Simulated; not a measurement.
Program: an electronic-structure code.

The input (input.yaml):

```yaml
accuracy: low
crystal:
  lattice:
    - [7.312873, 0.0, 0.0]
    - [0.0, 7.312873, 0.0]
    - [0.0, 0.0, 7.312873]
  atoms:
    - { symbol: Li, position: [0.06532986, 0.0153412, 0.02163504] }
    - { symbol: Li, position: [0.67290395, -0.01486289, 0.04215418] }
    - { symbol: Li, position: [-0.02621021, 0.49332933, -0.20359738] }
    - { symbol: Li, position: [0.03826694, 0.06468967, 0.37814188] }
    - { symbol: Li, position: [0.30998034, 0.21242449, 0.12904653] }
    - { symbol: Li, position: [0.50581557, 0.45451986, -0.08805829] }
    - { symbol: Li, position: [0.48605627, -0.08546462, 0.32784005] }
    - { symbol: Li, position: [0.90571096, 0.32538396, 0.04283541] }
    - { symbol: Li, position: [0.15542517, 0.45301081, 0.40640252] }
    - { symbol: Li, position: [0.14371285, 0.70855483, 0.32713167] }
    - { symbol: Li, position: [0.2998238, 0.09589501, 0.6911905] }
    - { symbol: Li, position: [0.62585576, 0.31591707, 0.34817628] }
    - { symbol: Li, position: [0.84442236, 0.72244654, 0.17821526] }
    - { symbol: Li, position: [0.74927344, 0.21976095, 0.68450973] }
    - { symbol: Li, position: [0.17414441, 0.78071032, 0.71575438] }
    - { symbol: Li, position: [0.53980315, 0.71557429, 0.5951302] }
basis:
  ecutwfc: 420.0
kpoints:
  mp_grid: { grid: [2, 2, 2] }
hamiltonian:
  xc: pbe
scf:
  occupations: { method: fermi_dirac, width: 0.16 }
  lower_state_search: "off"
  max_iter: 57
md:
  timestep: 1
  n_steps: 25
  ensemble: nvt_langevin
  temperature: 1260.0
  initial_velocities: maxwell_boltzmann
  seed: 624614
  friction: 0.01
  pressure: 1.0
  fix_cell: [angles]
```

Launched with:

```bash
$ dft run input.yaml --threads 1 --pin off --max-ram 3072MiB --backend cpu --events-out ev --progress --plain --runs-dir out
```

**Question.** What happens when this is run?

**Answer.** The input was rejected before any iteration.

```
Error: 2 input errors — fix all and re-run
  1. invalid value for `md.pressure`: only applies to ensemble: npt_langevin — drop it or switch ensemble
  2. invalid value for `md.fix_cell`: only applies to ensemble: npt_langevin — drop it or switch ensemble
```

Run time: the PBE dynamics run behind this (16 atoms in its input) lasted 0.02 s of wall time on one thread of Intel Xeon Platinum 8488C (Sapphire Rapids). The host was shared, so the time is rough. The program was a development build.
